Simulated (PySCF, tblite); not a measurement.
# AsF3H4O2, a solvent cluster: infrared bands, interaction energy, NMR shifts, spin-spin couplings and electronic excitations, part 4 of 4

tblite 0.8.0 and PySCF 2.14.0. Atoms count from 0, parts from 1. The steps go on from the part before.

## Step 8: Excited states and response: KT3/def2-SVPD

The job: settings as JSON, then the geometry in Å.

```
{"job": {"kind": "uv", "xc": "KT3", "basis": "def2-SVPD", "nstates": 3, "ntriplets": 2, "tda": true, "grid": 3}, "charge": 0, "multiplicity": 1, "parts": [{"atoms": "0-3", "charge": 0, "multiplicity": 1}, {"atoms": "4-6", "charge": 0, "multiplicity": 1}, {"atoms": "7-9", "charge": 0, "multiplicity": 1}]}
F      0.642318     0.371502    -0.862939
As    -0.341342     1.662823    -0.319194
F     -1.428637     0.539384     0.493586
F      0.548211     1.844463     1.168870
O      1.667036     2.921234    -1.077154
H      1.414865     3.758395    -0.670243
H      2.440570     2.589361    -0.612242
O     -0.206328     4.452879     0.561862
H     -0.989493     4.970111     0.360434
H     -0.264378     4.193905     1.486059
```

Method: TDA KT3/def2-SVPD, vertical, gas phase, core orbitals frozen in the response.

Output:

```text
coarse grid: 43480 points
cycle   1  E = -2701.1518596479  dE = -1.480e-01  |g| = 1.451e+00  |ddm| = 3.493e+00
cycle   2  E = -2699.5969322099  dE =  1.555e+00  |g| = 3.186e+00  |ddm| = 3.350e+00
cycle   3  E = -2701.5353946298  dE = -1.938e+00  |g| = 2.272e-01  |ddm| = 2.430e+00
cycle   4  E = -2701.5369897591  dE = -1.595e-03  |g| = 2.027e-01  |ddm| = 3.797e-01
cycle   5  E = -2701.5441363363  dE = -7.147e-03  |g| = 4.906e-02  |ddm| = 1.799e-01
cycle   6  E = -2701.5445366334  dE = -4.003e-04  |g| = 1.601e-02  |ddm| = 6.084e-02
cycle   7  E = -2701.5445815593  dE = -4.493e-05  |g| = 3.874e-03  |ddm| = 1.280e-02
cycle   8  E = -2701.5445841946  dE = -2.635e-06  |g| = 8.889e-04  |ddm| = 4.212e-03
final grid: 130608 points
cycle   9  E = -2701.5446528061  dE =  7.802e-08  |g| = 1.689e-03  |ddm| = 5.628e-03
cycle  10  E = -2701.5446509003  dE =  1.906e-06  |g| = 3.649e-03  |ddm| = 4.304e-03
cycle  11  E = -2701.5446533078  dE = -2.407e-06  |g| = 3.314e-04  |ddm| = 2.919e-03
cycle  12  E = -2701.5446533252  dE = -1.736e-08  |g| = 9.464e-05  |ddm| = 3.443e-04
cycle  13  E = -2701.5446533269  dE = -1.763e-09  |g| = 1.492e-05  |ddm| = 9.290e-05
cycle  14  E = -2701.5446533270  dE = -2.819e-11  |g| = 4.937e-06  |ddm| = 1.866e-05
converged SCF energy = -2701.5446533270

Static polarisability (au): isotropic 52.609, principal 45.070 53.519 59.237

Singlet excitations
state   eV       nm        f      main configurations
  1   6.1140    202.8   0.05717   H->L 0.81, H->L+2 0.09
  2   6.7385    184.0   0.01542   H->L+1 0.46, H-1->L 0.36
  3   6.9165    179.3   0.11656   H-1->L 0.47, H->L+1 0.29

Triplet excitations (Tamm-Dancoff, eV): 5.4191 5.9730

== part 1 alone, relaxed ==
coarse grid: 23232 points
cycle   1  E = -2546.6273205998  dE = -2.606e-01  |g| = 1.053e+00  |ddm| = 2.436e+00
cycle   2  E = -2545.4509045651  dE =  1.176e+00  |g| = 2.740e+00  |ddm| = 2.610e+00
cycle   3  E = -2546.8329050426  dE = -1.382e+00  |g| = 1.004e-01  |ddm| = 1.911e+00
cycle   4  E = -2546.8340056016  dE = -1.101e-03  |g| = 5.312e-02  |ddm| = 1.742e-01
cycle   5  E = -2546.8343044169  dE = -2.988e-04  |g| = 1.023e-02  |ddm| = 5.596e-02
cycle   6  E = -2546.8343284991  dE = -2.408e-05  |g| = 2.184e-03  |ddm| = 1.240e-02
cycle   7  E = -2546.8343289554  dE = -4.563e-07  |g| = 1.567e-03  |ddm| = 2.418e-03
final grid: 63216 points
cycle   8  E = -2546.8344818746  dE =  2.299e-06  |g| = 3.948e-03  |ddm| = 4.598e-03
cycle   9  E = -2546.8344674002  dE =  1.447e-05  |g| = 9.716e-03  |ddm| = 1.019e-02
cycle  10  E = -2546.8344847226  dE = -1.732e-05  |g| = 2.254e-04  |ddm| = 7.275e-03
cycle  11  E = -2546.8344847309  dE = -8.374e-09  |g| = 3.278e-05  |ddm| = 1.709e-04
cycle  12  E = -2546.8344847311  dE = -2.110e-10  |g| = 3.548e-06  |ddm| = 3.881e-05
converged SCF energy = -2546.8344847311

Static polarisability (au): isotropic 30.549, principal 28.732 31.456 31.460

Singlet excitations
state   eV       nm        f      main configurations
  1   7.4738    165.9   0.08655   H->L 0.70, H-1->L+1 0.20
  2   7.4740    165.9   0.08640   H->L+1 0.70, H-1->L 0.20
  3   7.9390    156.2   0.00000   H-2->L+1 0.46, H-3->L 0.45

Triplet excitations (Tamm-Dancoff, eV): 5.8261 5.8268

== part 2 alone, relaxed ==
coarse grid: 2328 points
cycle   1  E = -77.2048872522  dE =  5.257e-02  |g| = 7.404e-01  |ddm| = 1.435e+00
cycle   2  E = -76.7574876747  dE =  4.474e-01  |g| = 1.606e+00  |ddm| = 1.314e+00
cycle   3  E = -77.3132571815  dE = -5.558e-01  |g| = 3.939e-02  |ddm| = 9.269e-01
cycle   4  E = -77.3136982780  dE = -4.411e-04  |g| = 9.335e-03  |ddm| = 3.808e-02
cycle   5  E = -77.3137146119  dE = -1.633e-05  |g| = 1.968e-03  |ddm| = 6.855e-03
cycle   6  E = -77.3137154448  dE = -8.330e-07  |g| = 3.854e-05  |ddm| = 1.900e-03
final grid: 33704 points
cycle   7  E = -77.3466149522  dE = -1.694e-05  |g| = 1.212e-02  |ddm| = 3.218e-02
cycle   8  E = -77.3465414955  dE =  7.346e-05  |g| = 2.280e-02  |ddm| = 1.963e-02
cycle   9  E = -77.3466422869  dE = -1.008e-04  |g| = 3.942e-04  |ddm| = 1.322e-02
cycle  10  E = -77.3466423221  dE = -3.513e-08  |g| = 5.174e-05  |ddm| = 2.694e-04
cycle  11  E = -77.3466423226  dE = -5.257e-10  |g| = 1.049e-06  |ddm| = 3.053e-05
converged SCF energy = -77.3466423226

Static polarisability (au): isotropic 9.865, principal 9.512 9.758 10.324

Singlet excitations
state   eV       nm        f      main configurations
  1   6.9296    178.9   0.05333   H->L 1.00
  2   8.6110    144.0   0.00000   H->L+1 1.00
  3   8.9988    137.8   0.09986   H-1->L 0.96

Triplet excitations (Tamm-Dancoff, eV): 6.4847 8.3985
```

Run time: 57 s. Hardware: 1 thread of Arm Neoverse N1, shared host; peak memory 0.74 GiB.

The orbitals next to the gap, with their largest atomic shares:

```
orbital     eV                       atoms
 HOMO−3  -9.06   F2 57 %, F0 26 %, F3 13 %
 HOMO−2  -8.78   O7 45 %, F3 21 %, O4 11 %
 HOMO−1  -8.42    O4 45 %, O7 28 %, F3 9 %
   HOMO  -7.51  As1 33 %, O4 21 %, F2 18 %
   LUMO  -1.66  As1 30 %, O7 21 %, F3 10 %
 LUMO+1  -1.13  As1 32 %, O4 16 %, O7 11 %
 LUMO+2  -1.01  As1 40 %, O7 17 %, F3 10 %
```

With each of the 3 states as a Gaussian band of 0.4 eV half-width at 1/e, the curve within the window shown has maxima at 200 nm (ε 2,500), 180 nm (ε 5,300) L/(mol cm). Beyond the last state computed it falls off for lack of states. The curve at chosen wavelengths:

| nm | ε (L/mol/cm) |
| --- | --- |
| 172 | 2840 |
| 174 | 3756 |
| 176 | 4552 |
| 178 | 5092 |
| 180 | 5293 |
| 183 | 4976 |
| 185 | 4479 |
| 187 | 3901 |
| 189 | 3359 |
| 191 | 2935 |
| 193 | 2661 |
| 195 | 2527 |
| 197 | 2491 |
| 200 | 2503 |
| 202 | 2483 |
| 204 | 2406 |
| 206 | 2260 |
| 208 | 2052 |
| 210 | 1799 |
| 212 | 1524 |
| 214 | 1249 |
| 217 | 873 |
| 219 | 662 |
| 221 | 489 |
| 223 | 351 |
| 225 | 246 |

Ground-state properties from the same run:

```
           property  computed
  dipole moment (D)      4.96
polarisability (Å³)      7.80
 HOMO–LUMO gap (eV)      5.85
      −ε(HOMO) (eV)      7.51
```

Against the parts alone, each relaxed by itself:

```
part  S1 alone (eV)      f  α alone (Å³)
   1           7.47  0.087          4.53
   2           6.93  0.053          1.46
   3           6.93  0.053          1.46
```

## Step 9: Interaction energy: MP2/aug-pcseg-1

The job: settings as JSON, then the geometry in Å.

```
{"job": {"kind": "inter", "xc": "MP2", "basis": "aug-pcseg-1", "scf": {"conv": 1e-06}}, "charge": 0, "multiplicity": 1, "parts": [{"atoms": "0-3", "charge": 0, "multiplicity": 1}, {"atoms": "4-6", "charge": 0, "multiplicity": 1}, {"atoms": "7-9", "charge": 0, "multiplicity": 1}]}
F      0.642318     0.371502    -0.862939
As    -0.341342     1.662823    -0.319194
F     -1.428637     0.539384     0.493586
F      0.548211     1.844463     1.168870
O      1.667036     2.921234    -1.077154
H      1.414865     3.758395    -0.670243
H      2.440570     2.589361    -0.612242
O     -0.206328     4.452879     0.561862
H     -0.989493     4.970111     0.360434
H     -0.264378     4.193905     1.486059
```

With the program's defaults for keys left out, this is: MP2/aug-pcseg-1 interaction energy, counterpoise and uncorrected, gas phase.

Output:

```text
part 1, own basis, geometry of the cluster
final grid: 47888 points
cycle   1  E = -2532.1033338355  dE = -7.611e-01  |g| = 7.178e-01  |ddm| = 2.897e+00
cycle   2  E = -2532.1735088445  dE = -7.018e-02  |g| = 4.846e-01  |ddm| = 1.095e+00
cycle   3  E = -2532.2116285370  dE = -3.812e-02  |g| = 4.842e-02  |ddm| = 3.380e-01
cycle   4  E = -2532.2125470389  dE = -9.185e-04  |g| = 1.504e-02  |ddm| = 1.090e-01
cycle   5  E = -2532.2126988603  dE = -1.518e-04  |g| = 4.473e-03  |ddm| = 5.884e-02
cycle   6  E = -2532.2127132370  dE = -1.438e-05  |g| = 2.207e-03  |ddm| = 1.878e-02
cycle   7  E = -2532.2127148375  dE = -1.600e-06  |g| = 5.537e-04  |ddm| = 4.443e-03
cycle   8  E = -2532.2127149951  dE = -1.576e-07  |g| = 8.757e-05  |ddm| = 1.335e-03
converged SCF energy = -2532.2127149951

part 2, own basis, geometry of the cluster
final grid: 21952 points
cycle   1  E = -75.9802077032  dE = -1.591e-01  |g| = 3.938e-01  |ddm| = 1.510e+00
cycle   2  E = -76.0023789758  dE = -2.217e-02  |g| = 2.203e-01  |ddm| = 4.314e-01
cycle   3  E = -76.0109196632  dE = -8.541e-03  |g| = 2.686e-02  |ddm| = 1.474e-01
cycle   4  E = -76.0110900935  dE = -1.704e-04  |g| = 4.996e-03  |ddm| = 1.830e-02
cycle   5  E = -76.0111020534  dE = -1.196e-05  |g| = 9.530e-04  |ddm| = 5.293e-03
cycle   6  E = -76.0111026436  dE = -5.902e-07  |g| = 1.683e-04  |ddm| = 1.530e-03
converged SCF energy = -76.0111026436

part 3, own basis, geometry of the cluster
final grid: 21952 points
cycle   1  E = -75.9804115962  dE = -1.543e-01  |g| = 3.941e-01  |ddm| = 1.512e+00
cycle   2  E = -76.0026463872  dE = -2.223e-02  |g| = 2.200e-01  |ddm| = 4.300e-01
cycle   3  E = -76.0111517371  dE = -8.505e-03  |g| = 2.685e-02  |ddm| = 1.472e-01
cycle   4  E = -76.0113215545  dE = -1.698e-04  |g| = 4.987e-03  |ddm| = 1.818e-02
cycle   5  E = -76.0113334517  dE = -1.190e-05  |g| = 9.469e-04  |ddm| = 5.280e-03
cycle   6  E = -76.0113340326  dE = -5.809e-07  |g| = 1.674e-04  |ddm| = 1.520e-03
converged SCF energy = -76.0113340326

part 1, own basis, relaxed alone
final grid: 47888 points
cycle   1  E = -2532.1131142963  dE = -6.969e-01  |g| = 7.013e-01  |ddm| = 2.994e+00
cycle   2  E = -2532.1806836811  dE = -6.757e-02  |g| = 4.587e-01  |ddm| = 1.059e+00
cycle   3  E = -2532.2147271157  dE = -3.404e-02  |g| = 4.806e-02  |ddm| = 3.244e-01
cycle   4  E = -2532.2155856582  dE = -8.585e-04  |g| = 1.421e-02  |ddm| = 1.071e-01
cycle   5  E = -2532.2157226097  dE = -1.370e-04  |g| = 3.891e-03  |ddm| = 5.834e-02
cycle   6  E = -2532.2157357805  dE = -1.317e-05  |g| = 8.928e-04  |ddm| = 2.093e-02
cycle   7  E = -2532.2157363138  dE = -5.333e-07  |g| = 1.678e-04  |ddm| = 3.087e-03
converged SCF energy = -2532.2157363138

part 2, own basis, relaxed alone
final grid: 21952 points
cycle   1  E = -75.9805441834  dE = -1.511e-01  |g| = 3.941e-01  |ddm| = 1.514e+00
cycle   2  E = -76.0027934860  dE = -2.225e-02  |g| = 2.196e-01  |ddm| = 4.293e-01
cycle   3  E = -76.0112672286  dE = -8.474e-03  |g| = 2.682e-02  |ddm| = 1.469e-01
cycle   4  E = -76.0114364309  dE = -1.692e-04  |g| = 4.970e-03  |ddm| = 1.813e-02
cycle   5  E = -76.0114482230  dE = -1.179e-05  |g| = 9.400e-04  |ddm| = 5.257e-03
cycle   6  E = -76.0114487937  dE = -5.707e-07  |g| = 1.661e-04  |ddm| = 1.504e-03
converged SCF energy = -76.0114487937

part 3, own basis, relaxed alone: E = -76.0114487937 (as before)

cluster
final grid: 10360 points
cycle   1  E = -2684.2508063257  dE = -2.282e-02  |g| = 5.607e-02  |ddm| = 1.922e+00
cycle   2  E = -2684.2526771753  dE = -1.871e-03  |g| = 2.266e-02  |ddm| = 3.015e-01
cycle   3  E = -2684.2530014044  dE = -3.242e-04  |g| = 1.340e-02  |ddm| = 7.408e-02
cycle   4  E = -2684.2530713101  dE = -6.991e-05  |g| = 2.599e-03  |ddm| = 3.270e-02
cycle   5  E = -2684.2530764531  dE = -5.143e-06  |g| = 7.886e-04  |ddm| = 1.328e-02
cycle   6  E = -2684.2530767055  dE = -2.524e-07  |g| = 3.323e-04  |ddm| = 1.818e-03
converged SCF energy = -2684.2530767055

part 1 in the basis of the cluster
final grid: 10360 points
cycle   1  E = -2532.2170832120  dE = -4.348e-03  |g| = 1.263e-02  |ddm| = 1.305e+00
cycle   2  E = -2532.2171357339  dE = -5.252e-05  |g| = 1.803e-03  |ddm| = 1.538e-01
cycle   3  E = -2532.2171369297  dE = -1.196e-06  |g| = 3.716e-04  |ddm| = 2.098e-02
cycle   4  E = -2532.2171369714  dE = -4.166e-08  |g| = 1.481e-04  |ddm| = 1.671e-03
converged SCF energy = -2532.2171369714

part 2 in the basis of the cluster
final grid: 10360 points
cycle   1  E = -76.0130988527  dE = -1.995e-03  |g| = 1.052e-02  |ddm| = 9.277e-01
cycle   2  E = -76.0131370434  dE = -3.819e-05  |g| = 1.679e-03  |ddm| = 1.489e-01
cycle   3  E = -76.0131382897  dE = -1.246e-06  |g| = 3.059e-04  |ddm| = 2.814e-02
cycle   4  E = -76.0131383164  dE = -2.667e-08  |g| = 1.406e-04  |ddm| = 1.295e-03
converged SCF energy = -76.0131383164

part 3 in the basis of the cluster
final grid: 10360 points
cycle   1  E = -76.0124025778  dE = -1.067e-03  |g| = 7.014e-03  |ddm| = 9.558e-01
cycle   2  E = -76.0124218099  dE = -1.923e-05  |g| = 1.100e-03  |ddm| = 1.575e-01
cycle   3  E = -76.0124223710  dE = -5.611e-07  |g| = 2.557e-04  |ddm| = 2.956e-02
converged SCF energy = -76.0124223710

Interaction energy (kcal/mol)
  counterpoise       -9.062
  uncorrected       -17.133
  dispersion part     0.000
  deformation         0.279
  binding            -8.783

Decomposition of the uncorrected value (kcal/mol)
  electrostatic     -36.187
  Pauli              40.701
  orbital           -15.747
  dispersion          0.000
  correlation        -5.900

Charge of each part in the cluster: -0.068 0.048 0.020
```

Run time: 23 s. Hardware: 1 thread of Arm Neoverse N1, shared host.

Counterpoise interaction energy: -9.06 kcal/mol.

## Step 10: Interaction energy: B3LYP/cc-pVDZ-PP

The job: settings as JSON, then the geometry in Å.

```
{"job": {"kind": "inter", "xc": "B3LYP", "basis": "cc-pVDZ-PP", "disp": "d3bj", "scf": {"max_cycle": 84}}, "charge": 0, "multiplicity": 1, "parts": [{"atoms": "0-3", "charge": 0, "multiplicity": 1}, {"atoms": "4-6", "charge": 0, "multiplicity": 1}, {"atoms": "7-9", "charge": 0, "multiplicity": 1}]}
F      0.642318     0.371502    -0.862939
As    -0.341342     1.662823    -0.319194
F     -1.428637     0.539384     0.493586
F      0.548211     1.844463     1.168870
O      1.667036     2.921234    -1.077154
H      1.414865     3.758395    -0.670243
H      2.440570     2.589361    -0.612242
O     -0.206328     4.452879     0.561862
H     -0.989493     4.970111     0.360434
H     -0.264378     4.193905     1.486059
```

Level: B3LYP/cc-pVDZ-PP.

Output:

```text
KeyError: 'Element f (Z=9) not found in basis cc-pVDZ-PP version 0'
```

It took 0.02 s on 1 thread of Arm Neoverse N1, shared host.

Why it failed: The basis cc-pVDZ-PP has no functions for an element of the molecule, so the input was refused before any integral. The remedy is to choose a basis that covers all elements.

## Step 11: Side by side

Energies in kcal/mol, with wall time:

```
                    run  counterpoise  BSSE  electrostatic  Pauli  orbital  dispersion  correlation  time
  PBE0-D3(BJ)/def2-SVPD        -13.81  2.14         -36.24  40.79   -18.38       -2.13            –  88 s
revPBE-D3(BJ)/def2-SVPD         -9.56  2.18         -37.45  51.13   -19.88       -5.53            –  58 s
        MP2/aug-pcseg-1         -9.06  8.07         -36.19  40.70   -15.75           –        -5.90  23 s
```

## Step 12: Summary of results

What follows sums up all 4 parts.

```
                                                   quantity                                              value
                                  binding energy (GFN2-xTB)                                    -25.21 kcal/mol
                  strongest single infrared mode (GFN2-xTB)                                           487 cm⁻¹
   interaction energy, counterpoise (PBE0-D3(BJ)/def2-SVPD)                                    -13.81 kcal/mol
                                        superposition error                                      2.14 kcal/mol
                          binding energy (with deformation)                                    -12.50 kcal/mol
            ΔG of binding, 298 K, 1 atm (xTB thermal terms)                                      +7.0 kcal/mol
                      1H shifts against TMS (PBE0/pcSseg-1)                         3.59, 2.24, 1.99, 1.62 ppm
                   19F shifts against CFCl3 (PBE0/pcSseg-1)                            -31.3, -54.5, -56.0 ppm
                   75As shifts against AsH3 (PBE0/pcSseg-1)                                            911 ppm
                     17O shifts against H2O (PBE0/pcSseg-1)                                     58.3, 26.9 ppm
                            largest proton shift on binding                                      H5, +2.73 ppm
       largest coupling of the table (B3LYP/pcSseg-1+pcJ-1)                            1J(O,H) O7–H9, -83.6 Hz
                             lowest singlet (KT3/def2-SVPD)                        6.11 eV (203 nm), f = 0.057
                   brightest single state of those computed                        state 3, 6.92 eV, f = 0.117
                                             lowest triplet                                            5.42 eV
range of the interaction energy over the runs of this table                           -13.81 to -9.06 kcal/mol
                                                       runs  9, of which 1 failed and 0 ended on unsound input
```

In words: At its xTB geometry the search ends with the contact As1···O4 (pnictogen bond, 2.49 Å); 3 starts can't prove it the lowest minimum. Further contacts there: H5···O7 (hydrogen bond, 2.15 Å). No mode is imaginary at GFN2-xTB; the softest lies at 49 cm⁻¹. The attractive terms split as electrostatic 64 %, orbital 32 %, dispersion 4 %, against 40.79 kcal/mol of Pauli repulsion. The terms sum to the uncorrected energy, so the orbital term holds the superposition error. The superposition error is 16 % of the corrected value, so this basis is small for the task. Pairs sum to -13.24 kcal/mol; the many-body rest, -0.58, is cooperative. With harmonic xTB thermal terms the free energy of binding in the gas phase is about +7.0 kcal/mol; soft modes make that rough. The geometry is that of tight binding, not a minimum at this level, so the binding values are rough. On binding (GIAO PBE0/pcSseg-1 NMR shielding, non-relativistic, gas phase), H5 moves most among the protons, 2.73 ppm downfield. Density functionals describe couplings to fluorine poorly, F–F couplings above all, so those rows are rough. The first singlet state (HOMO→LUMO 0.81, HOMO→LUMO+2 0.09) lies at 6.11 eV and is bright; of the 3 states computed, the strongest absorption comes from state 3 at 6.92 eV (the last computed, so partners may be missing). The lowest triplet lies 0.69 eV below the lowest singlet. The interaction energy runs from -13.81 (PBE0-D3(BJ)/def2-SVPD) to -9.06 kcal/mol (MP2/aug-pcseg-1). Spin-orbit coupling is left out, which matters for shieldings and couplings at and beside the heavy atoms.
